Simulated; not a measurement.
Born–Oppenheimer molecular dynamics of a periodic cell of 19 atoms, Mg$_{5}$Te$_{2}$O$_{12}$ (host Mg3TeO6, host structure R-3, one Mg atom removed), cell charge -2. It starts from an unrelaxed structure (largest force component 1.80 eV/Å).

These are results of DFT PBE, scalar-relativistic, plane waves, PAW, not measurements. Settings: accuracy low, cutoff 420 eV, k mesh 2x2x2, fermi-dirac smearing 0.05 eV, no spin polarisation.

```
ensemble        : NVT, Langevin thermostat
time step       : 1 fs
steps asked     : 60
set temperature : 900 K
friction        : 0.01 /fs
seed            : 171865
```

Frames 1 fs apart, positions in Å, forces in eV/Å.

Velocities at 10.0 fs (Å/ps):

```
Mg -5.13 1.26 1.37
Mg 8.01 -4.50 2.17
Mg -5.05 -2.82 3.38
Mg -4.25 8.98 -8.24
Mg 10.68 -3.86 -9.91
Te 1.57 -0.35 0.51
Te -4.77 2.42 -1.19
O 7.22 -4.40 1.83
O -0.07 -0.49 7.51
O 8.00 10.70 -7.28
O 5.00 0.28 1.29
O -0.54 -4.37 -4.23
O -3.38 10.65 -2.46
O -8.54 -1.75 5.07
O 1.46 -5.29 5.34
O -1.56 -0.32 -4.70
O 3.24 -8.31 7.33
O -2.14 3.94 -3.95
O -0.57 -1.57 12.15
```

```xyz
19
Lattice="4.2945 2.4794 3.4410 -4.2945 2.4794 3.4410 0.0000 -4.9588 3.4410" Properties=species:S:1:pos:R:3:forces:R:3 time_fs=10.0 energy_less_start_eV=0.730 T=733
Mg -1.366 1.673 2.990 0.54 0.75 0.73
Mg 2.205 0.234 2.990 -1.32 0.85 0.25
Mg 0.752 1.957 7.404 0.33 -0.25 -1.00
Mg 1.275 -1.599 7.281 0.05 -0.86 -0.04
Mg -0.707 -2.027 2.846 -0.43 0.42 2.81
Te 0.019 0.001 0.002 0.13 1.32 1.13
Te -0.034 0.025 5.143 -0.64 -0.26 3.15
O -0.555 -1.446 6.409 0.64 1.10 -1.42
O 1.447 0.188 6.382 1.28 0.39 0.51
O -0.865 1.292 6.307 0.81 -0.23 -0.25
O 0.653 1.441 3.992 -0.71 -0.38 0.08
O -1.458 -0.280 3.964 -2.35 0.87 -1.10
O 0.838 -1.078 4.002 1.81 -1.79 -1.83
O 3.554 0.945 4.537 1.27 0.54 -1.93
O -2.638 2.700 4.521 -1.49 -1.60 -1.21
O 0.990 3.664 5.816 0.22 0.00 0.76
O 2.716 -2.786 5.922 0.29 0.94 0.10
O -3.696 -0.913 5.814 -0.58 -1.74 0.73
O -0.990 -3.716 4.594 0.16 -0.08 -1.45
19
Lattice="4.2945 2.4794 3.4410 -4.2945 2.4794 3.4410 0.0000 -4.9588 3.4410" Properties=species:S:1:pos:R:3:forces:R:3 time_fs=11.0 energy_less_start_eV=0.864 T=709
Mg -1.370 1.674 2.991 0.57 0.73 0.76
Mg 2.212 0.229 2.992 -1.46 0.96 0.29
Mg 0.746 1.955 7.407 0.43 -0.24 -1.11
Mg 1.271 -1.590 7.273 0.12 -0.99 0.07
Mg -0.697 -2.031 2.837 -0.56 0.51 3.07
Te 0.021 0.000 0.003 0.07 1.28 1.27
Te -0.039 0.027 5.141 -0.43 -0.22 3.14
O -0.548 -1.451 6.410 0.51 1.19 -1.48
O 1.447 0.188 6.390 1.18 0.41 0.37
O -0.857 1.302 6.300 0.75 -0.34 -0.19
O 0.657 1.441 3.992 -0.76 -0.36 0.11
O -1.459 -0.285 3.960 -2.36 0.92 -1.01
O 0.835 -1.068 3.999 1.91 -1.95 -1.87
O 3.546 0.943 4.542 1.34 0.60 -2.14
O -2.637 2.695 4.525 -1.49 -1.58 -1.28
O 0.989 3.664 5.812 0.19 0.07 0.83
O 2.719 -2.794 5.930 0.24 1.03 -0.02
O -3.697 -0.911 5.811 -0.51 -1.87 0.85
O -0.990 -3.718 4.606 0.25 -0.16 -1.67
19
Lattice="4.2945 2.4794 3.4410 -4.2945 2.4794 3.4410 0.0000 -4.9588 3.4410" Properties=species:S:1:pos:R:3:forces:R:3 time_fs=12.0 energy_less_start_eV=0.984 T=689
Mg -1.374 1.674 2.993 0.59 0.71 0.78
Mg 2.220 0.224 2.996 -1.61 1.08 0.32
Mg 0.741 1.954 7.409 0.52 -0.23 -1.20
Mg 1.266 -1.580 7.266 0.21 -1.13 0.20
Mg -0.685 -2.036 2.829 -0.68 0.61 3.29
Te 0.022 0.000 0.004 0.04 1.24 1.38
Te -0.044 0.030 5.140 -0.22 -0.24 3.06
O -0.540 -1.456 6.412 0.36 1.28 -1.54
O 1.446 0.190 6.399 1.08 0.42 0.22
O -0.849 1.313 6.294 0.71 -0.45 -0.15
O 0.660 1.442 3.992 -0.80 -0.35 0.15
O -1.462 -0.289 3.954 -2.31 0.96 -0.88
O 0.834 -1.059 3.995 1.96 -2.05 -1.86
O 3.539 0.942 4.544 1.41 0.62 -2.26
O -2.637 2.688 4.529 -1.46 -1.56 -1.31
O 0.990 3.666 5.809 0.16 0.11 0.88
O 2.722 -2.802 5.938 0.18 1.12 -0.14
O -3.699 -0.910 5.808 -0.44 -1.96 0.92
O -0.989 -3.720 4.615 0.32 -0.21 -1.84
19
Lattice="4.2945 2.4794 3.4410 -4.2945 2.4794 3.4410 0.0000 -4.9588 3.4410" Properties=species:S:1:pos:R:3:forces:R:3 time_fs=13.0 energy_less_start_eV=1.080 T=643
Mg -1.377 1.676 2.997 0.61 0.68 0.76
Mg 2.227 0.218 3.000 -1.75 1.20 0.33
Mg 0.736 1.953 7.411 0.61 -0.22 -1.26
Mg 1.262 -1.570 7.259 0.32 -1.26 0.33
Mg -0.675 -2.039 2.821 -0.79 0.70 3.43
Te 0.023 0.000 0.005 0.01 1.19 1.47
Te -0.050 0.033 5.139 0.01 -0.30 2.93
O -0.530 -1.460 6.413 0.20 1.37 -1.61
O 1.447 0.191 6.406 0.98 0.44 0.06
O -0.841 1.323 6.288 0.65 -0.55 -0.09
O 0.662 1.442 3.992 -0.83 -0.33 0.17
O -1.466 -0.291 3.948 -2.22 1.00 -0.74
O 0.833 -1.052 3.991 1.96 -2.10 -1.82
O 3.533 0.941 4.544 1.47 0.59 -2.28
O -2.637 2.682 4.532 -1.43 -1.52 -1.32
O 0.991 3.667 5.807 0.13 0.15 0.91
O 2.725 -2.810 5.947 0.09 1.18 -0.29
O -3.700 -0.911 5.806 -0.37 -2.00 0.95
O -0.986 -3.722 4.623 0.37 -0.23 -1.94
19
Lattice="4.2945 2.4794 3.4410 -4.2945 2.4794 3.4410 0.0000 -4.9588 3.4410" Properties=species:S:1:pos:R:3:forces:R:3 time_fs=14.0 energy_less_start_eV=1.154 T=606
Mg -1.381 1.679 3.001 0.63 0.64 0.70
Mg 2.233 0.213 3.004 -1.88 1.31 0.34
Mg 0.732 1.952 7.412 0.69 -0.22 -1.31
Mg 1.258 -1.561 7.253 0.43 -1.40 0.47
Mg -0.664 -2.043 2.816 -0.89 0.79 3.51
Te 0.025 -0.001 0.007 -0.03 1.14 1.54
Te -0.055 0.036 5.138 0.27 -0.44 2.77
O -0.519 -1.465 6.413 0.02 1.44 -1.67
O 1.447 0.192 6.414 0.89 0.49 -0.09
O -0.832 1.332 6.282 0.57 -0.62 -0.04
O 0.662 1.442 3.993 -0.85 -0.30 0.18
O -1.469 -0.292 3.941 -2.13 1.03 -0.59
O 0.833 -1.047 3.986 1.92 -2.09 -1.74
O 3.527 0.942 4.542 1.53 0.53 -2.21
O -2.639 2.675 4.534 -1.37 -1.49 -1.30
O 0.992 3.668 5.806 0.11 0.19 0.92
O 2.729 -2.816 5.956 0.00 1.24 -0.43
O -3.701 -0.915 5.805 -0.30 -2.01 0.95
O -0.984 -3.724 4.629 0.40 -0.24 -1.99
19
Lattice="4.2945 2.4794 3.4410 -4.2945 2.4794 3.4410 0.0000 -4.9588 3.4410" Properties=species:S:1:pos:R:3:forces:R:3 time_fs=15.0 energy_less_start_eV=1.204 T=632
Mg -1.384 1.682 3.006 0.64 0.61 0.63
Mg 2.238 0.208 3.006 -2.00 1.41 0.34
Mg 0.728 1.952 7.413 0.76 -0.22 -1.34
Mg 1.256 -1.552 7.246 0.53 -1.53 0.61
Mg -0.652 -2.048 2.812 -0.99 0.91 3.54
Te 0.026 -0.001 0.009 -0.09 1.07 1.58
Te -0.061 0.040 5.136 0.57 -0.64 2.58
O -0.509 -1.468 6.412 -0.15 1.48 -1.71
O 1.448 0.192 6.422 0.80 0.55 -0.27
O -0.824 1.341 6.275 0.50 -0.68 0.02
O 0.662 1.441 3.994 -0.86 -0.24 0.17
O -1.472 -0.293 3.934 -2.04 1.05 -0.46
O 0.835 -1.044 3.980 1.82 -2.02 -1.60
O 3.522 0.942 4.539 1.58 0.44 -2.08
O -2.641 2.667 4.534 -1.28 -1.44 -1.24
O 0.993 3.670 5.805 0.10 0.19 0.92
O 2.732 -2.822 5.965 -0.11 1.29 -0.57
O -3.703 -0.921 5.804 -0.22 -1.99 0.92
O -0.980 -3.725 4.633 0.43 -0.24 -2.02
19
Lattice="4.2945 2.4794 3.4410 -4.2945 2.4794 3.4410 0.0000 -4.9588 3.4410" Properties=species:S:1:pos:R:3:forces:R:3 time_fs=16.0 energy_less_start_eV=1.235 T=626
Mg -1.387 1.686 3.011 0.65 0.57 0.54
Mg 2.242 0.204 3.008 -2.10 1.51 0.34
Mg 0.725 1.952 7.413 0.83 -0.22 -1.37
Mg 1.253 -1.544 7.240 0.62 -1.67 0.74
Mg -0.642 -2.054 2.809 -1.08 1.02 3.51
Te 0.027 -0.002 0.011 -0.13 1.01 1.58
Te -0.067 0.043 5.135 0.86 -0.87 2.35
O -0.501 -1.469 6.409 -0.32 1.49 -1.73
O 1.449 0.192 6.431 0.72 0.62 -0.44
O -0.817 1.349 6.268 0.44 -0.72 0.07
O 0.660 1.439 3.995 -0.85 -0.16 0.14
O -1.476 -0.293 3.926 -1.93 1.07 -0.32
O 0.837 -1.042 3.973 1.70 -1.92 -1.44
O 3.518 0.942 4.534 1.63 0.33 -1.88
O -2.644 2.658 4.533 -1.16 -1.39 -1.15
O 0.994 3.674 5.803 0.10 0.19 0.91
O 2.737 -2.827 5.973 -0.27 1.33 -0.73
O -3.704 -0.928 5.802 -0.16 -1.95 0.89
O -0.976 -3.727 4.637 0.44 -0.22 -2.01
19
Lattice="4.2945 2.4794 3.4410 -4.2945 2.4794 3.4410 0.0000 -4.9588 3.4410" Properties=species:S:1:pos:R:3:forces:R:3 time_fs=17.0 energy_less_start_eV=1.242 T=630
Mg -1.390 1.691 3.017 0.66 0.51 0.44
Mg 2.244 0.201 3.008 -2.19 1.59 0.34
Mg 0.722 1.952 7.413 0.88 -0.22 -1.36
Mg 1.250 -1.536 7.234 0.72 -1.79 0.88
Mg -0.632 -2.058 2.808 -1.15 1.12 3.42
Te 0.028 -0.003 0.014 -0.15 0.92 1.56
Te -0.072 0.047 5.135 1.13 -1.13 2.06
O -0.495 -1.470 6.407 -0.46 1.50 -1.75
O 1.451 0.193 6.439 0.61 0.68 -0.60
O -0.810 1.358 6.260 0.38 -0.74 0.14
O 0.658 1.436 3.996 -0.83 -0.05 0.10
O -1.482 -0.292 3.919 -1.78 1.08 -0.17
O 0.840 -1.041 3.966 1.53 -1.80 -1.24
O 3.514 0.943 4.528 1.68 0.20 -1.63
O -2.650 2.646 4.531 -1.00 -1.32 -1.04
O 0.995 3.679 5.800 0.09 0.18 0.91
O 2.743 -2.829 5.981 -0.47 1.33 -0.90
O -3.706 -0.937 5.801 -0.10 -1.86 0.83
O -0.970 -3.729 4.640 0.43 -0.19 -1.97
19
Lattice="4.2945 2.4794 3.4410 -4.2945 2.4794 3.4410 0.0000 -4.9588 3.4410" Properties=species:S:1:pos:R:3:forces:R:3 time_fs=18.0 energy_less_start_eV=1.230 T=628
Mg -1.392 1.696 3.022 0.64 0.45 0.33
Mg 2.245 0.198 3.009 -2.23 1.67 0.33
Mg 0.720 1.952 7.414 0.91 -0.22 -1.35
Mg 1.246 -1.529 7.228 0.83 -1.91 1.01
Mg -0.623 -2.062 2.810 -1.20 1.20 3.28
Te 0.029 -0.002 0.017 -0.18 0.80 1.53
Te -0.079 0.050 5.135 1.43 -1.43 1.75
O -0.489 -1.470 6.404 -0.59 1.52 -1.77
O 1.454 0.194 6.447 0.50 0.72 -0.74
O -0.804 1.365 6.253 0.31 -0.74 0.21
O 0.655 1.431 3.997 -0.81 0.05 0.04
O -1.487 -0.289 3.912 -1.62 1.08 -0.01
O 0.844 -1.043 3.957 1.31 -1.62 -1.00
O 3.510 0.943 4.522 1.74 0.05 -1.36
O -2.655 2.634 4.529 -0.82 -1.25 -0.90
O 0.998 3.684 5.796 0.07 0.17 0.91
O 2.748 -2.830 5.989 -0.67 1.32 -1.06
O -3.709 -0.948 5.802 -0.04 -1.72 0.72
O -0.964 -3.731 4.643 0.42 -0.14 -1.92
19
Lattice="4.2945 2.4794 3.4410 -4.2945 2.4794 3.4410 0.0000 -4.9588 3.4410" Properties=species:S:1:pos:R:3:forces:R:3 time_fs=19.0 energy_less_start_eV=1.217 T=608
Mg -1.393 1.700 3.027 0.63 0.39 0.22
Mg 2.245 0.195 3.010 -2.29 1.74 0.31
Mg 0.719 1.952 7.414 0.93 -0.22 -1.33
Mg 1.242 -1.523 7.222 0.94 -2.01 1.13
Mg -0.615 -2.065 2.813 -1.23 1.25 3.11
Te 0.030 -0.003 0.020 -0.18 0.67 1.50
Te -0.085 0.053 5.135 1.71 -1.71 1.44
O -0.484 -1.471 6.400 -0.71 1.53 -1.77
O 1.457 0.195 6.453 0.39 0.77 -0.88
O -0.799 1.373 6.245 0.27 -0.77 0.27
O 0.653 1.426 3.998 -0.78 0.16 -0.02
O -1.494 -0.287 3.904 -1.45 1.08 0.14
O 0.848 -1.048 3.948 1.08 -1.42 -0.75
O 3.507 0.945 4.515 1.79 -0.13 -1.04
O -2.660 2.623 4.527 -0.66 -1.18 -0.76
O 1.000 3.688 5.793 0.05 0.16 0.91
O 2.753 -2.830 5.997 -0.90 1.30 -1.24
O -3.711 -0.959 5.803 0.00 -1.53 0.61
O -0.958 -3.732 4.645 0.41 -0.09 -1.85
19
Lattice="4.2945 2.4794 3.4410 -4.2945 2.4794 3.4410 0.0000 -4.9588 3.4410" Properties=species:S:1:pos:R:3:forces:R:3 time_fs=20.0 energy_less_start_eV=1.195 T=627
Mg -1.395 1.706 3.034 0.61 0.32 0.10
Mg 2.245 0.193 3.011 -2.33 1.79 0.30
Mg 0.719 1.952 7.414 0.93 -0.21 -1.29
Mg 1.241 -1.517 7.216 1.03 -2.10 1.23
Mg -0.608 -2.066 2.817 -1.24 1.27 2.89
Te 0.030 -0.003 0.023 -0.19 0.54 1.43
Te -0.090 0.055 5.134 1.93 -1.95 1.16
O -0.479 -1.471 6.396 -0.82 1.52 -1.75
O 1.461 0.197 6.459 0.28 0.80 -1.01
O -0.794 1.381 6.240 0.25 -0.81 0.30
O 0.650 1.421 3.998 -0.76 0.26 -0.08
O -1.501 -0.283 3.896 -1.24 1.08 0.30
O 0.853 -1.054 3.940 0.86 -1.22 -0.52
O 3.505 0.947 4.506 1.85 -0.32 -0.67
O -2.664 2.612 4.525 -0.50 -1.11 -0.64
O 1.002 3.692 5.788 0.02 0.17 0.92
O 2.756 -2.829 6.005 -1.10 1.28 -1.40
O -3.715 -0.974 5.803 0.03 -1.28 0.49
O -0.951 -3.734 4.646 0.38 -0.02 -1.75
19
Lattice="4.2945 2.4794 3.4410 -4.2945 2.4794 3.4410 0.0000 -4.9588 3.4410" Properties=species:S:1:pos:R:3:forces:R:3 time_fs=21.0 energy_less_start_eV=1.162 T=618
Mg -1.396 1.712 3.041 0.59 0.26 -0.04
Mg 2.244 0.193 3.012 -2.33 1.81 0.27
Mg 0.721 1.951 7.413 0.91 -0.22 -1.24
Mg 1.241 -1.514 7.210 1.11 -2.15 1.32
Mg -0.601 -2.067 2.822 -1.26 1.28 2.65
Te 0.030 -0.003 0.026 -0.24 0.36 1.31
Te -0.095 0.057 5.134 2.11 -2.15 0.95
O -0.474 -1.469 6.391 -0.91 1.49 -1.72
O 1.467 0.200 6.466 0.17 0.79 -1.14
O -0.789 1.389 6.235 0.21 -0.85 0.31
O 0.647 1.416 4.000 -0.72 0.35 -0.17
O -1.509 -0.281 3.889 -1.00 1.09 0.45
O 0.860 -1.060 3.933 0.64 -1.01 -0.32
O 3.504 0.949 4.496 1.89 -0.51 -0.28
O -2.670 2.601 4.523 -0.32 -1.05 -0.50
O 1.004 3.694 5.783 0.01 0.18 0.95
O 2.758 -2.826 6.011 -1.28 1.26 -1.52
O -3.719 -0.989 5.804 0.08 -0.99 0.33
O -0.944 -3.735 4.645 0.35 0.06 -1.61
```

Of the whole run (60 fs, mean temperature of the second half 701 K): The mean temperature of the second half is 22 % below the set value. A run of 0.06 ps of so small a system gives no equilibrium averages. Limits of this set-up: low accuracy level, charged cell in a uniform background, uncorrected.

The run took 7.8 min on 1 CPU thread of a shared host.
